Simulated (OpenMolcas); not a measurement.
# Pt⁴⁺ among point charges: CASSCF and CASPT2 levels and susceptibility, part 2 of 2

Aim: the splitting of the states of Pt⁴⁺ in the field of 5 point charges, its lowest levels with spin-orbit coupling and its magnetic susceptibility.

OpenMolcas 26.06; ANO-RCC-VDZP, DKH2, active space 6 electrons in 5 orbitals (5d), orbitals: per spin and parity. Surroundings: 5 point charges of -1 e arranged as a square pyramid (C4v), 2.13 Å from the ion, with the axial distance 2.173 Å. Earlier steps stand in the parts before.

### Step 7. CASPT2: IPEA 0.25, imaginary shift 0.1 (closed shells correlated: 4f 5s 5p)

a.inp

```
>>> COPY JOB001 $Project.JobIph
&CASPT2
Multistate=5 1 2 3 4 5
NoMult
Frozen=23
IPEA=0.25
Imaginary=0.1
MaxIter=60
WThr=0.0 0.3 0.05
PrWF=0.5
NoMix
>>> COPY JOB002 $Project.JobIph
&CASPT2
Multistate=45 1 2 3 4 5 6 7 8 9 10 11 12 13 14 15 16 17 18 19 20 21 22
23 24 25 26 27 28 29 30 31 32 33 34 35 36 37 38 39 40 41 42 43 44 45
NoMult
Frozen=23
IPEA=0.25
Imaginary=0.1
MaxIter=60
WThr=0.0 0.3 0.05
PrWF=0.5
NoMix
>>> COPY JOB003 $Project.JobIph
&CASPT2
Multistate=50 1 2 3 4 5 6 7 8 9 10 11 12 13 14 15 16 17 18 19 20 21 22
23 24 25 26 27 28 29 30 31 32 33 34 35 36 37 38 39 40 41 42 43 44 45 46
47 48 49 50
NoMult
Frozen=23
IPEA=0.25
Imaginary=0.1
MaxIter=60
WThr=0.0 0.3 0.05
PrWF=0.5
NoMix
```

Output:

```text
Orbital specifications:
      -----------------------

      Symmetry species                           1
                                                 a
      Frozen orbitals                           23
      Inactive orbitals                         11
      Active orbitals                            5
      Secondary orbitals                        20
      Deleted orbitals                           0
      Number of basis functions                 59
Type of calculation                        SS-CASPT2
      Fock operator                              state-specific
      IPEA shift                                 0.25
      Real shift                                 0.00
      Imaginary shift                            0.10
      The input orbitals will be transformed to quasi-canonical
Reference energy:      -18397.3254848340
      E2 (Non-variational):      -0.2643397310
      Shift correction:          -0.0001101928
      E2 (Variational):          -0.2644499238
      Total energy:          -18397.5899347578
      Residual norm:              0.0000001412
      Reference weight:           0.95340
      Contributions to the CASPT2 correlation energy
      Active & Virtual Only:         -0.0677549262
      One Inactive Excited:          -0.1117221592
      Two Inactive Excited:          -0.0848626457
Reference energy:      -18397.3254848340
      E2 (Non-variational):      -0.2643397310
      Shift correction:          -0.0001101928
      E2 (Variational):          -0.2644499238
      Total energy:          -18397.5899347578
      Residual norm:              0.0000001412
      Reference weight:           0.95340
      Contributions to the CASPT2 correlation energy
      Active & Virtual Only:         -0.0677549262
      One Inactive Excited:          -0.1117221592
      Two Inactive Excited:          -0.0848626457
::    CASPT2 Root  1     Total energy: -18397.58993476
::    CASPT2 Root  2     Total energy: -18397.58993476
::    CASPT2 Root  3     Total energy: -18397.58586643
::    CASPT2 Root  4     Total energy: -18397.57625935
::    CASPT2 Root  5     Total energy: -18397.55889970
Orbital specifications:
      -----------------------

      Symmetry species                           1
                                                 a
      Frozen orbitals                           23
      Inactive orbitals                         11
      Active orbitals                            5
      Secondary orbitals                        20
      Deleted orbitals                           0
      Number of basis functions                 59
Type of calculation                        SS-CASPT2
      Fock operator                              state-specific
      IPEA shift                                 0.25
      Real shift                                 0.00
      Imaginary shift                            0.10
      The input orbitals will be transformed to quasi-canonical
Reference energy:      -18397.2450835985
      E2 (Non-variational):      -0.2671612965
      Shift correction:          -0.0001025220
      E2 (Variational):          -0.2672638185
      Total energy:          -18397.5123474169
      Residual norm:              0.0000005599
      Reference weight:           0.95353
      Contributions to the CASPT2 correlation energy
      Active & Virtual Only:         -0.0680589848
      One Inactive Excited:          -0.1141652146
      Two Inactive Excited:          -0.0849370971
Reference energy:      -18397.2450835985
      E2 (Non-variational):      -0.2671612971
      Shift correction:          -0.0001025220
      E2 (Variational):          -0.2672638191
      Total energy:          -18397.5123474175
      Residual norm:              0.0000005599
      Reference weight:           0.95353
      Contributions to the CASPT2 correlation energy
      Active & Virtual Only:         -0.0680589852
      One Inactive Excited:          -0.1141652152
      Two Inactive Excited:          -0.0849370967
::    CASPT2 Root  1     Total energy: -18397.51234742
::    CASPT2 Root  2     Total energy: -18397.51234742
::    CASPT2 Root  3     Total energy: -18397.50916618
::    CASPT2 Root  4     Total energy: -18397.50521421
::    CASPT2 Root  5     Total energy: -18397.50391055
::    CASPT2 Root  6     Total energy: -18397.50391055
::    CASPT2 Root  7     Total energy: -18397.50266212
::    CASPT2 Root  8     Total energy: -18397.50043259
::    CASPT2 Root  9     Total energy: -18397.50043259
::    CASPT2 Root 10     Total energy: -18397.49793665
::    CASPT2 Root 11     Total energy: -18397.49816737
::    CASPT2 Root 12     Total energy: -18397.49853715
::    CASPT2 Root 13     Total energy: -18397.49853715
::    CASPT2 Root 14     Total energy: -18397.49390887
::    CASPT2 Root 15     Total energy: -18397.48986795
::    CASPT2 Root 16     Total energy: -18397.48986795
::    CASPT2 Root 17     Total energy: -18397.49175322
::    CASPT2 Root 18     Total energy: -18397.49123613
::    CASPT2 Root 19     Total energy: -18397.48518991
::    CASPT2 Root 20     Total energy: -18397.48518990
::    CASPT2 Root 21     Total energy: -18397.48070422
::    CASPT2 Root 22     Total energy: -18397.48001454
::    CASPT2 Root 23     Total energy: -18397.48001454
::    CASPT2 Root 24     Total energy: -18397.47624921
::    CASPT2 Root 25     Total energy: -18397.47933874
::    CASPT2 Root 26     Total energy: -18397.47109366
::    CASPT2 Root 27     Total energy: -18397.46706723
::    CASPT2 Root 28     Total energy: -18397.46653205
::    CASPT2 Root 29     Total energy: -18397.46653205
::    CASPT2 Root 30     Total energy: -18397.46743883
Orbital specifications:
      -----------------------

      Symmetry species                           1
                                                 a
      Frozen orbitals                           23
      Inactive orbitals                         11
      Active orbitals                            5
      Secondary orbitals                        20
      Deleted orbitals                           0
      Number of basis functions                 59
Type of calculation                        SS-CASPT2
      Fock operator                              state-specific
      IPEA shift                                 0.25
      Real shift                                 0.00
      Imaginary shift                            0.10
      The input orbitals will be transformed to quasi-canonical
Reference energy:      -18397.2055797996
      E2 (Non-variational):      -0.2664769933
      Shift correction:          -0.0001008008
      E2 (Variational):          -0.2665777941
      Total energy:          -18397.4721575937
      Residual norm:              0.0000002684
      Reference weight:           0.95400
      Contributions to the CASPT2 correlation energy
      Active & Virtual Only:         -0.0682664676
      One Inactive Excited:          -0.1130128165
      Two Inactive Excited:          -0.0851977092
Reference energy:      -18397.2013278361
      E2 (Non-variational):      -0.2688027841
      Shift correction:          -0.0001092039
      E2 (Variational):          -0.2689119880
      Total energy:          -18397.4702398241
      Residual norm:              0.0000004612
      Reference weight:           0.95278
      Contributions to the CASPT2 correlation energy
      Active & Virtual Only:         -0.0683755668
      One Inactive Excited:          -0.1163324262
      Two Inactive Excited:          -0.0840947911
::    CASPT2 Root  1     Total energy: -18397.47215759
::    CASPT2 Root  2     Total energy: -18397.47023982
::    CASPT2 Root  3     Total energy: -18397.47023982
::    CASPT2 Root  4     Total energy: -18397.46372820
::    CASPT2 Root  5     Total energy: -18397.46568359
::    CASPT2 Root  6     Total energy: -18397.46399118
::    CASPT2 Root  7     Total energy: -18397.46129825
::    CASPT2 Root  8     Total energy: -18397.46129825
::    CASPT2 Root  9     Total energy: -18397.45991854
::    CASPT2 Root 10     Total energy: -18397.45763580
::    CASPT2 Root 11     Total energy: -18397.45692650
::    CASPT2 Root 12     Total energy: -18397.45692650
::    CASPT2 Root 13     Total energy: -18397.45656062
::    CASPT2 Root 14     Total energy: -18397.45158928
::    CASPT2 Root 15     Total energy: -18397.44826769
::    CASPT2 Root 16     Total energy: -18397.44154571
::    CASPT2 Root 17     Total energy: -18397.44049737
::    CASPT2 Root 18     Total energy: -18397.44049736
::    CASPT2 Root 19     Total energy: -18397.44866250
::    CASPT2 Root 20     Total energy: -18397.44028573
::    CASPT2 Root 21     Total energy: -18397.44208104
::    CASPT2 Root 22     Total energy: -18397.44208106
::    CASPT2 Root 23     Total energy: -18397.44158172
::    CASPT2 Root 24     Total energy: -18397.43434244
::    CASPT2 Root 25     Total energy: -18397.43075981
::    CASPT2 Root 26     Total energy: -18397.43023007
::    CASPT2 Root 27     Total energy: -18397.43023007
::    CASPT2 Root 28     Total energy: -18397.41498143
::    CASPT2 Root 29     Total energy: -18397.41498144
::    CASPT2 Root 30     Total energy: -18397.41398087
```

Time for this run: 43 s (1 thread, shared host).

SS-CASPT2: lowest energy less the reference's lowest, -0.2644 hartree; reference weights 0.944 to 0.954.

States without spin-orbit coupling:

```
  state  degeneracy  E (cm-1)  free-ion L (%)
quintet           2         0         D (100)
quintet           1       893         D (100)
quintet           1      3001         D (100)
quintet           1      6811         D (100)
triplet           2     17028          H (72)
triplet           1     17727          H (56)
triplet           1     18594          H (71)
triplet           2     18880          H (81)
triplet           1     19154          H (68)
triplet           2     19643          H (74)
triplet           2     20059          P (53)
triplet           1     20141          H (70)
triplet           1     20191          H (92)
triplet           1     21075          F (42)
triplet           1     21548          F (74)
triplet           1     21662          P (72)
triplet           2     21962          F (35)
triplet           2     22989          F (73)
triplet           1     23973          G (97)
triplet           2     24125          G (68)
triplet           1     24273          G (52)
triplet           1     24951          F (56)
singlet           1     25849          I (57)
triplet           1     26083          G (86)
```

With spin-orbit coupling:

```
E (cm-1)  Degeneracy  2S+1               g
       0           1     5                
     110           2     5  0.00 0.00 2.88
     400           1     5                
     440           1     5                
    1390           2     5  0.00 0.00 8.99
    3560           1     5                
    3680           1     5                
    6840           1     5                
    7340           2     5  0.00 0.00 4.26
    7380           1     5                
    8430           1     5                
    8690           1     5                
    9460           2     5  0.00 0.00 1.44
    9990           1     5                
   10810           2     5  0.00 0.00 2.74
   12570           1     5                
   13820           2     5  0.00 0.00 0.45
   14540           1     5                
   16080           1     5                
   17460           1     3                
   17700           2     3  0.00 0.00 0.97
   17930           1     3                
   19480           1     3                
   19960           1     3
```

Powder χT (cm³ K/mol): 0.13 at 2 K, 0.33 at 5 K, 0.67 at 10 K, 1.34 at 20 K, 2.98 at 50 K, 4.02 at 100 K, 4.37 at 150 K, 4.54 at 200 K, 4.64 at 250 K, 4.71 at 300 K.

### Step 8. The methods side by side

A. CASSCF
B. SS-CASPT2, IPEA 0.25, imaginary shift 0.1 (closed shells correlated: 4f 5s 5p)

```
method  ground state  first state of that spin (cm-1)  first gap with spin-orbit (cm-1)  χT at 300 K
     A       quintet                      quintet 830                             115.9         4.71
     B       quintet                    quintet 892.9                             106.0         4.71
```

### Step 9. What came out

The summary covers parts 1 to 2.

| quantity | value |
| --- | --- |
| method | SS-CASPT2, IPEA 0.25, imaginary shift 0.1 (closed shells correlated: 4f 5s 5p) |
| spin-free ground state | quintet, 2-fold in its orbital part |
| first state of the same spin within the active space | quintet at 893 cm⁻¹ |
| lowest level | 1-fold |
| next level | 106.0 cm⁻¹ |
| χT at 300 K | 4.71 cm³ K/mol |
| effective moment at 300 K | 6.14 μB |

Cost by method:

```
                                                 method  time of its own steps  time with the reference
                                              A. CASSCF                   24 s                     24 s
B. SS-CASPT2, IPEA 0.25, imaginary shift 0.1, +4f 5s 5p                   43 s                     68 s
```

Times are of one thread on a shared host.

In words: The spin-free ground state (quintet) comes to 100 % from free-ion D terms and keeps the highest spin of the shell. χT at 300 K is 4.71, against 3.01 cm³ K/mol for the spin alone, so orbital moment adds to it. An active space of the d shell alone favours high spin; real ions in strong fields can be low spin. The field of point charges can differ much from that of real complexes. With metal d orbitals alone active, the gaps between spin states are rough; where two lie within a few thousand cm-1, their order is open. This is an electrostatic model: the charges have no orbitals.

Run times: of two timed runs behind this, the shorter took 24 s of wall time and the longer 43 s, on one thread (processor not recorded). Launch command: `OMP_NUM_THREADS=1 MOLCAS_MEM=1689 MOLCAS_PROJECT=a pymolcas a.inp > a.log`.
